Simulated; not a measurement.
# Er(CH3)3: plane waves, with and without spin–orbit coupling, part 2 of 4

How do the frontier levels of Er(CH3)3 look with plane waves and spin–orbit coupling? The structure is generated, not taken from experiment.

DFT PBE, plane waves, PAW, molecule in a box with 9 Å of vacuum.

### 3 Spin–orbit coupling

Contents of input.yaml:

```yaml
crystal:
  lattice:
    - [14.08, 0.0, 0.0]
    - [0.0, 14.39, 0.0]
    - [0.0, 0.0, 10.77]
  atoms:
    - { symbol: Er, position: [0.46969602, 0.50296108, 0.4178273], spin: 3.0, spin_axis: [0.0, 0.0, 1.0] }
    - { symbol: C, position: [0.62397017, 0.50285962, 0.5004429] }
    - { symbol: H, position: [0.68048509, 0.52621682, 0.43463231] }
    - { symbol: H, position: [0.62815554, 0.5505205, 0.58202043] }
    - { symbol: H, position: [0.64532528, 0.43259694, 0.53416992] }
    - { symbol: C, position: [0.39264844, 0.63373871, 0.5004429] }
    - { symbol: H, position: [0.34371804, 0.66994997, 0.43463231] }
    - { symbol: H, position: [0.34837145, 0.61345518, 0.58202043] }
    - { symbol: H, position: [0.4441598, 0.68696664, 0.53416992] }
    - { symbol: C, position: [0.39246875, 0.37228492, 0.5004429] }
    - { symbol: H, position: [0.38488423, 0.31271716, 0.43463231] }
    - { symbol: H, position: [0.43256037, 0.34490757, 0.58202043] }
    - { symbol: H, position: [0.31960227, 0.38932036, 0.53416992] }
basis:
  ecutwfc: 420
  ecutrho_ratio: 4
kpoints:
  mp_grid: { grid: [1, 1, 1] }
hamiltonian:
  xc: pbe
scf:
  occupations: { method: gaussian, width: 0.01 }
output:
  forces: true
  eigenvalues: true
  populations: true
  hubbard: { sites: [{ species: Er, l: f }] }
  write_density: true
  write_potential: true
  elf: true
  volumetric_format: npy
magnetization:
  noncollinear: true
  spin_orbit: true
```

Run with:

```sh
$ dft run input.yaml --threads 2 --pin off --max-ram 5120MiB --backend cpu --events-out ev --progress --plain --runs-dir out
```

Standard output:

```text
Warning: RAYON_NUM_THREADS=2 ignored (pool sized by the plan → 2); use --threads N
Er: projections on atomic orbitals take those of the free atom [Kr 4d10] 4f12 5s2 5p6 5d0 6s2, of charge +0.00 (hamiltonian.pseudopotentials.projection_atoms); the dataset's partial waves leave at most 2.3e-4 of an orbital's norm unspanned inside its sphere
Engine: dft, aarch64-unknown-linux-gnu
Pseudopotentials: kind: paw_fr
Pseudopotential: Er, paw_fr, valence charge 22, recommended cutoff 420 eV (normal), Er.paw#standard-fr
Pseudopotential: C, paw_fr, valence charge 4, recommended cutoff 420 eV (normal), C.paw#standard-fr
Pseudopotential: H, paw_fr, valence charge 1, recommended cutoff 420 eV (normal), H.paw#standard-fr
Functional definition: PBE
  parameter kappa = 0.804
  parameter beta = 0.06672455060314922
  exchange = pbe_x(kappa = kappa, mu = beta*pi^2/3)
  correlation = pbe_c(beta = beta)
Crystal: 13 atoms, lattice volume = 2182.123 Å³
Basis set: ecut = 420 eV, 42601 PW (Γ), exchange–correlation on 192×200×144 points (8 copies of the dense FFT grid, shifted against one another)
Bands: 70, of which v1, the nominal top of the filled ones, is band 43 counted from 1 (42 counted from 0)
Symmetry: 1 space group operations
Magnetic group: BNS 1.1 (UNI 1), of the structure as read, at distance tolerance 1.3e-4 Å
k-points: 1
Projection manifold: j_resolved (fully-relativistic pseudo-atomic orbitals)
Non-local potential: Er, projectors of the file, l = 0: 3, l = 1: 4, l = 2: 4, l = 3: 6
Non-local potential: C, projectors of the file, l = 0: 2, l = 1: 4, l = 2: 2
Non-local potential: H, projectors of the file, l = 0: 2, l = 1: 2
PAW form: soft (Blöchl's): semilocal exchange-correlation on the pseudo side does not see the compensation charge
PAW one-centre angular grid: Er, 590 points (default); XC on 64 Gauss nodes
PAW one-centre angular grid: C, 110 points (default); XC on 64 Gauss nodes
PAW one-centre angular grid: H, 110 points (default); XC on 64 Gauss nodes
Initial density: superposition of atomic densities (neutral atoms: chi_scale 0, normalization atom)
Starting moments: Σ|m| = 3 μB on 1 of 13 sites
Initial wavefunctions: pseudopotential atomic-orbital guess
Functional: x = pbe(κ = 0.804, μ = 0.2195149727645171), c = pbe(β = 0.06672455060314922)
SCF iter   1: F=—  HF=-13010.379147 eV  |F-HF|=—  |Δ(HF+E_count)|=         —  Δρ=3.55e-2  dr2=4.33e1  dr2_m=2.08e0  ethr=3.10e-3  |M|=2.84e0 ∫|m|=2.93e0 μB  |m|>n=2.3e-1 m-floor=2.3e-1 τ_xc=0.0e0 mc-row=2.3e-1  β_m=1.00  ⟨swp⟩=9.0  Hψ=411  notcnv=0  defer=8
preconditioner: auto → Resta (q_TF=auto, 1.418 Å⁻¹)  ε∞=1.2  [insulator: Δε(μ)=0.100 eV  Ē_g=8.722 eV  σ=0.010 eV  W_gap=1.00  n_scr=104 (ndim 8)  ℏωp=4.3 eV  f_vac=0.836  D(μ)=0.00/eV (n_scr^D=0)  ε∞_Penn≈1.2  vacuum switching on, ρ_ref=5.5e-3 e/Å³]
spin=Noncollinear: Resta preconditioning applied to the charge; magnetization (m_x, m_y, m_z) channels mix plain (no charge-response kernel on spin).
SCF iter   2: F=—  HF=-13000.787929 eV  |F-HF|=—  |Δ(HF+E_count)|=    9.59e0  Δρ=5.96e-2  dr2=7.42e1  dr2_m=1.55e1  ethr=3.10e-3  |M|=9.95e-1 ∫|m|=1.04e0 μB  |m|>n=3.2e-1 m-floor=3.2e-1 τ_xc=1.4e-3 mc-row=3.2e-1 uncertified=386  β_m=0.30  ⟨swp⟩=6.0  Hψ=185  notcnv=0  defer=22
SCF iter   3: F=—  HF=-13026.115522 eV  |F-HF|=—  |Δ(HF+E_count)|=    2.53e1  Δρ=2.46e-1  dr2=1.42e3  dr2_m=7.65e0  ethr=3.10e-3  |M|=1.11e0 ∫|m|=1.23e0 μB  |m|>n=3.1e-1 m-floor=3.1e-1 τ_xc=1.5e-3 mc-row=3.1e-1 uncertified=121  β_m=0.30  ⟨swp⟩=10.0  Hψ=252  notcnv=0  defer=23
SCF iter   4: F=—  HF=-12998.179274 eV  |F-HF|=—  |Δ(HF+E_count)|=    2.79e1  Δρ=2.49e-2  dr2=6.07e0  dr2_m=3.20e0  ethr=3.10e-3  |M|=2.69e0 ∫|m|=2.74e0 μB  |m|>n=1.6e-2 m-floor=1.6e-2 τ_xc=2.0e-2 mc-row=1.6e-2 uncertified=3736  β_m=1.00  ⟨swp⟩=7.0  Hψ=196  notcnv=0  defer=18
SCF iter   5: F=—  HF=-12998.016821 eV  |F-HF|=—  |Δ(HF+E_count)|=   1.62e-1  Δρ=5.46e-2  dr2=6.76e1  dr2_m=1.25e1  ethr=3.10e-3  |M|=9.99e-1 ∫|m|=1.05e0 μB  |m|>n=1.4e-2 m-floor=1.4e-2 τ_xc=2.2e-2 mc-row=1.4e-2 uncertified=1194  β_m=0.30  ⟨swp⟩=4.0  Hψ=140  notcnv=0  defer=22
SCF iter   6: F=—  HF=-12996.896382 eV  |F-HF|=—  |Δ(HF+E_count)|=    1.12e0  Δρ=1.62e-2  dr2=2.94e0  dr2_m=1.37e0  ethr=3.10e-3  |M|=2.63e0 ∫|m|=2.70e0 μB  |m|>n=3.2e-4 m-floor=3.2e-4 τ_xc=3.7e-2 mc-row=3.2e-4 uncertified=1490  β_m=1.00  ⟨swp⟩=4.0  Hψ=138  notcnv=0  defer=22
SCF iter   7: F=—  HF=-12996.618449 eV  |F-HF|=—  |Δ(HF+E_count)|=   2.78e-1  Δρ=1.03e-2  dr2=2.58e0  dr2_m=2.65e-2  ethr=3.10e-3  |M|=2.65e0 ∫|m|=2.71e0 μB  |m|>n=3.5e-4 m-floor=3.6e-4 τ_xc=3.2e-2 mc-row=3.6e-4 uncertified=2946  β_m=1.00  ⟨swp⟩=3.0  Hψ=87  notcnv=0  defer=22
SCF iter   8: F=—  HF=-12996.993020 eV  |F-HF|=—  |Δ(HF+E_count)|=   3.75e-1  Δρ=9.75e-3  dr2=2.20e0  dr2_m=5.04e-3  ethr=3.10e-3  |M|=2.65e0 ∫|m|=2.72e0 μB  |m|>n=8.3e-4 m-floor=8.4e-4 τ_xc=2.1e-2 mc-row=8.4e-4 uncertified=2081  β_m=0.30  ⟨swp⟩=2.0  Hψ=51  notcnv=0  defer=22
Mixer restart at iter 8: flushing history
spin-set hold released at iteration 8 (site moments contracting): the magnetisation degrees of freedom join the quasi-Newton model from the next iteration; the mixer history was flushed
SCF iter   9: F=—  HF=-12999.414680 eV  |F-HF|=—  |Δ(HF+E_count)|=    2.42e0  Δρ=5.80e-2  dr2=7.27e1  dr2_m=1.35e1  ethr=3.10e-3  |M|=9.90e-1 ∫|m|=1.04e0 μB  |m|>n=6.5e-3 m-floor=6.5e-3 τ_xc=9.3e-3 mc-row=6.5e-3 uncertified=370  β_m=0.09  ⟨swp⟩=4.0  Hψ=104  notcnv=0  defer=22  recentre
[... 14 lines left out ...]
SCF iter  24: F=—  HF=-12997.294622 eV  |F-HF|=—  |Δ(HF+E_count)|=   4.81e-6  Δρ=1.82e-5  dr2=6.22e-6  dr2_m=1.70e-6  ethr=5.24e-8  |M|=2.67e0 ∫|m|=2.72e0 μB  |m|>n=4.6e-3 m-floor=4.6e-3 τ_xc=6.1e-3 mc-row=4.6e-3 uncertified=212  β_m=0.80  ⟨swp⟩=2.0  Hψ=61  notcnv=0  defer=22
SCF iter  25: F=—  HF=-12997.294631 eV  |F-HF|=—  |Δ(HF+E_count)|=   8.90e-6  Δρ=2.50e-5  dr2=1.78e-5  dr2_m=1.90e-6  ethr=1.45e-8  |M|=2.67e0 ∫|m|=2.72e0 μB  |m|>n=7.2e-3 m-floor=7.2e-3 τ_xc=6.1e-3 mc-row=7.2e-3 uncertified=5520  β_m=0.80  ⟨swp⟩=3.0  Hψ=87  notcnv=0  defer=22
SCF iter  26: F=—  HF=-12997.294637 eV  |F-HF|=—  |Δ(HF+E_count)|=   5.47e-6  Δρ=1.84e-5  dr2=1.04e-5  dr2_m=2.87e-7  ethr=1.45e-8  |M|=2.67e0 ∫|m|=2.72e0 μB  |m|>n=2.2e-2 m-floor=2.2e-2 τ_xc=6.0e-3 mc-row=2.2e-2 uncertified=1319  β_m=0.66  ⟨swp⟩=3.0  Hψ=93  notcnv=0  defer=22
SCF iter  27: F=—  HF=-12997.294651 eV  |F-HF|=—  |Δ(HF+E_count)|=   1.47e-5  Δρ=1.31e-5  dr2=3.13e-6  dr2_m=7.02e-7  ethr=1.45e-8  |M|=2.67e0 ∫|m|=2.72e0 μB  |m|>n=2.5e-3 m-floor=2.6e-3 τ_xc=6.0e-3 mc-row=2.6e-3 uncertified=38279  β_m=0.73  ⟨swp⟩=2.0  Hψ=89  notcnv=0  defer=22
SCF iter  28: F=—  HF=-12997.294660 eV  |F-HF|=—  |Δ(HF+E_count)|=   9.05e-6  Δρ=1.81e-5  dr2=6.97e-6  dr2_m=9.14e-7  ethr=7.28e-9  |M|=2.67e0 ∫|m|=2.72e0 μB  |m|>n=3.3e-3 m-floor=3.3e-3 τ_xc=6.0e-3 mc-row=3.3e-3 uncertified=7495  β_m=0.72  ⟨swp⟩=2.0  Hψ=91  notcnv=0  defer=22
SCF iter  29: F=—  HF=-12997.294664 eV  |F-HF|=—  |Δ(HF+E_count)|=   3.36e-6  Δρ=1.04e-5  dr2=2.90e-6  dr2_m=2.70e-7  ethr=7.28e-9  |M|=2.67e0 ∫|m|=2.72e0 μB  |m|>n=3.6e-3 m-floor=3.6e-3 τ_xc=6.0e-3 mc-row=3.6e-3 uncertified=3644  β_m=0.69  ⟨swp⟩=2.0  Hψ=89  notcnv=0  defer=22
SCF iter  30: F=—  HF=-12997.294667 eV  |F-HF|=—  |Δ(HF+E_count)|=   3.08e-6  Δρ=2.25e-5  dr2=1.08e-5  dr2_m=1.21e-6  ethr=6.75e-9  |M|=2.67e0 ∫|m|=2.72e0 μB  |m|>n=3.0e-3 m-floor=3.0e-3 τ_xc=6.0e-3 mc-row=3.0e-3 uncertified=7788  β_m=0.52  ⟨swp⟩=2.0  Hψ=89  notcnv=0  defer=22  recentre
SCF iter  31: F=—  HF=-12997.294669 eV  |F-HF|=—  |Δ(HF+E_count)|=   1.90e-6  Δρ=3.82e-6  dr2=4.47e-7  dr2_m=4.63e-8  ethr=6.75e-9  |M|=2.67e0 ∫|m|=2.72e0 μB  |m|>n=5.8e-4 m-floor=5.9e-4 τ_xc=6.0e-3 mc-row=5.9e-4 uncertified=13642  β_m=0.71  ⟨swp⟩=2.0  Hψ=89  notcnv=0  defer=22
SCF iter  32: F=—  HF=-12997.294670 eV  |F-HF|=—  |Δ(HF+E_count)|=   1.17e-6  Δρ=4.85e-6  dr2=5.03e-7  dr2_m=1.15e-7  ethr=1.04e-9  |M|=2.67e0 ∫|m|=2.72e0 μB  |m|>n=1.1e-4 m-floor=1.1e-4 τ_xc=6.0e-3 mc-row=1.1e-4 uncertified=17394  β_m=0.76  ⟨swp⟩=3.0  Hψ=94  notcnv=0  defer=22
SCF iter  33: F=-12997.294670 eV  HF=-12997.294670 eV  |F-HF|=2.44e-8  |Δ(HF+E_count)|=   9.58e-8  Δρ=1.44e-6  dr2=4.91e-8  dr2_m=9.05e-9  ethr=2.33e-10  |M|=2.67e0 ∫|m|=2.72e0 μB  |m|>n=0.0e0 m-floor=0.0e0 τ_xc=6.0e-3 mc-row=0.0e0 uncertified=304  ⟨swp⟩=40.0  Hψ=1122  notcnv=0
SCF 1 converged in 33 iterations: F = -12997.294670 eV  dr2 = 4.91e-8
WARN: The output density's exchange-correlation potential varies sharply where the density is thin. Do not read a vacuum level from v_tot or v_xc, or from such a field of the output density. On a cell that repeats whose density bears no net charge and no dipole along the vacuum's axis use v_es (v_loc + v_h of the components); under efield.dipole_correction with no amplitude use v_es + v_field, which holds any external_charges[].barrier, or the levels of the report's work_function block, which leave it out; under a non-zero efield.amplitude the vacuum is tilted and has no level; on a cell that repeats and bears such a dipole with no correction it is tilted too, and efield.dipole_correction with no amplitude gives each side of its ramp a level where efield: is served; in a cell that repeats whose density bears a net charge (total_charge, or a fill off its count) it is curved and has none; of a slab under crystal.periodic whose density bears no net charge use v_es, which has a level on each side, short of where the two are joined; of another it falls or rises all the way out and has none; of a slab beside external_charges read slab_vacuum_level instead, which it has where they leave it neutral. The grid or the basis barely resolves most such structure, and the values can differ between equally converged runs; as a rule a tighter scf.convergence.dr2_threshold does not remove it. Where the density itself ripples (under the LDA too) a higher basis.ecutwfc lessens it. The files hold the spikes' plane waves up to the density's cutoff. Files: v_tot_of_output_density and the like, and their columns of v_z.tsv (output.write_potential); v_xc_of_output_density and the like, and their columns of v_comp_z.tsv (output.write_potential_components). Measured: with its Gaussian average of σ = 0.25 Å subtracted twice, the exchange-correlation potential is over 0.1 eV at 573 of the grid points where the equally averaged density (valence and model cores) is under 1e-3 e/Å³, and 1.14 eV at the most among them, at an averaged density of 1.0e-6 e/Å³. The input density's (outcome.potential() and, of a run that writes arrays, v_tot and v_xc) is over 0.1 eV, so measured, at 637 points of its own thin density, 1.28 eV at the most. See output.write_potential in the manual, Limitations
SCF converged after 33 iterations
Magnetization: |M| = 2.6705 μB,  M = (-0.0015, -0.0123, +2.6705) μB
Absolute magnetization: 2.8047 μB (∫|m|, with the PAW one-centre terms)
Moment direction: turned by 0.0106 rad
  site 0: m = (-0.0013, -0.0112, +2.4300) μB, |m| = 2.4300 μB  (R = 0.97 Å)
  site 1: m = (+0.0021, -0.0000, +0.0089) μB, |m| = 0.0092 μB  (R = 0.46 Å)
  site 2: m = (+0.0003, +0.0001, -0.0004) μB, |m| = 0.0005 μB  (R = 0.46 Å)
  site 3: m = (-0.0003, +0.0000, +0.0006) μB, |m| = 0.0007 μB  (R = 0.46 Å)
  site 4: m = (-0.0000, -0.0001, +0.0003) μB, |m| = 0.0003 μB  (R = 0.46 Å)
  site 5: m = (-0.0010, +0.0018, +0.0090) μB, |m| = 0.0092 μB  (R = 0.46 Å)
  site 6: m = (-0.0002, +0.0002, -0.0004) μB, |m| = 0.0005 μB  (R = 0.46 Å)
  site 7: m = (+0.0001, -0.0002, +0.0006) μB, |m| = 0.0007 μB  (R = 0.46 Å)
  site 8: m = (+0.0001, +0.0000, +0.0003) μB, |m| = 0.0003 μB  (R = 0.46 Å)
  site 9: m = (-0.0011, -0.0018, +0.0090) μB, |m| = 0.0092 μB  (R = 0.46 Å)
  site 10: m = (-0.0001, -0.0003, -0.0004) μB, |m| = 0.0005 μB  (R = 0.46 Å)
  site 11: m = (+0.0002, +0.0002, +0.0006) μB, |m| = 0.0007 μB  (R = 0.46 Å)
  site 12: m = (-0.0001, +0.0001, +0.0003) μB, |m| = 0.0003 μB  (R = 0.46 Å)
Free energy (F): -12997.294670 eV
Harris-Foulkes:  -12997.294670 eV  (|F-HF|=2.44e-8)
Internal energy: -12997.294670 eV  (E = F + TS)
E sigma→0 (E₀):  -12997.294670 eV
Fermi energy:    -4.270315 eV
--- Per-component energies (eV) ---
  E_band       = -561.182613
  E_kinetic    = 773.413585
  E_local      = -13625.032089  (includes V_loc(G=0)·N_el)
  E_nonlocal   = 754.751762
  E_hartree    = 6098.110049
  E_xc         = -420.948353
  E_vxc        = -511.358967  (∫ρ·V_xc dr)
  E_paw        = -7437.966118  (= ΣΔE_a)
  E_vpaw       = -149.155233  (= ΣTr[D̂ρ^β])
  E_aug_tail   = -0.011983  (compensation charges beyond the density's cutoff)
  E_ewald      = 860.388476
  E_smearing   = -0.000000  (= −TS)
  E_closure    = -0.000000  (closes the sum)
  Σ components = -12997.294670   (vs F -12997.294670, Δ=0.00e0)
--- Forces (eV/Å), atoms counted from 1 ---
  atom   1  Er    -0.00323839    -0.00006349     0.37758361
  atom   2  C      0.41937731     0.00694852     0.09512852
  atom   3  H     -0.28263449    -0.11271610     0.20803030
  atom   4  H     -0.08260487    -0.19581265    -0.28597104
  atom   5  H     -0.13291017     0.29887193    -0.14283260
  atom   6  C     -0.21451434     0.35937426     0.09532633
  atom   7  H      0.23933456    -0.18910040     0.20799086
  atom   8  H      0.21092568     0.02590686    -0.28622871
  atom   9  H     -0.19239083    -0.26482474    -0.14305399
  atom  10  C     -0.20305453    -0.36573896     0.09522151
  atom  11  H      0.04389717     0.30163435     0.20803477
  atom  12  H     -0.12810125     0.16954086    -0.28602726
  atom  13  H      0.32591820    -0.03399184    -0.14321509
  max |Σ_I F_I| component: 2.86e-5 eV/Å
--- Band table (eV) ---
  k-point 0: bands = ["-53.5006", "-52.4208", "-31.2970", "-30.9602", "-25.9194", "-25.7290", "-25.5860", "-25.1448", "-15.3066", "-15.2618", "-15.1853", "-15.1543", "-15.1400", "-15.1060", "-8.4621", "-8.4606", "-8.4399", "-8.4375", "-8.4026", "-8.3814", "-8.2535", "-8.2508", "-8.2292", "-8.2247", "-8.1602", "-8.1279", "-7.5607", "-7.4362", "-7.3325", "-6.7561", "-6.6983", "-6.4759", "-6.2674", "-5.5511", "-5.5098", "-5.4948", "-5.4518", "-5.1401", "-4.9968", "-4.8223", "-4.7609", "-4.7433", "-4.6422", "-3.8985", "-3.8615", "-3.8546", "-1.8100", "-1.7067", "-0.5918", "-0.4626", "-0.4432", "-0.3198", "-0.1459", "-0.0963", "0.2260", "0.2609", "0.3423", "0.4150", "0.4870", "0.5139", "0.5251", "0.5564", "0.5653", "0.6230", "0.8166", "0.8248", "0.8284", "0.8493", "1.0261", "1.0419"]
--- Löwdin populations: 13 sites ---
  site symbol       q [e]
     0     Er     20.7399
     1      C      4.8486
     2      H      0.8151
     3      H      0.8052
     4      H      0.8085
     5      C      4.8473
     6      H      0.8148
     7      H      0.8051
     8      H      0.8084
     9      C      4.8473
    10      H      0.8149
    11      H      0.8052
    12      H      0.8082
  spilling = 0.010034 (of n_electrons = 43.000000)
--- Occupation matrices: 1 shell (Löwdin-built; ε = 2.00e-2, provisional) ---
  Er0 f_4F: site group C1 (1)
  Er0 f_4F spinor Tr n = 11.2827  λ = 0.072 0.113 0.120 0.997 0.997 0.997 0.998 0.998 0.998 0.998 0.999 0.999 0.999 0.999  [x(x2-3y2) 0.75 A1/2(1.00) | 2× xz2 0.28 A1/2(1.00) | 11× y(3x2-y2) 0.17 A1/2(1.00)]
  Tr n, λ and their labels are of the run-group-symmetrised matrices; stabiliser: 1 of 2 elements of G0×{1,Θ} (closed), max defect 1.1e-15 at τ = 4.2e-3
```

It took 3.5 min on 2 threads of Arm Neoverse V1, shared host; peak memory 3.4 GiB.

Levels from the highest filled one (eV). Filled: -0.91, -0.87, -0.85, -0.81, -0.50, -0.35, -0.18, -0.12, -0.10, 0.00. Empty: 0.74, 0.78, 0.79, 2.83, 2.94, 4.05, 4.18, 4.20.

The f shell of Er1 holds 11.28 electrons, with a spin moment of 2.37 μB and an orbital moment of 2.20 μB, along it. The free ion's Hund's-rule value is 6 μB, so this run falls well short: semilocal functionals without U underestimate f orbital moments, and the state may not be the lowest.

(Part 2 of 4 ends here.)
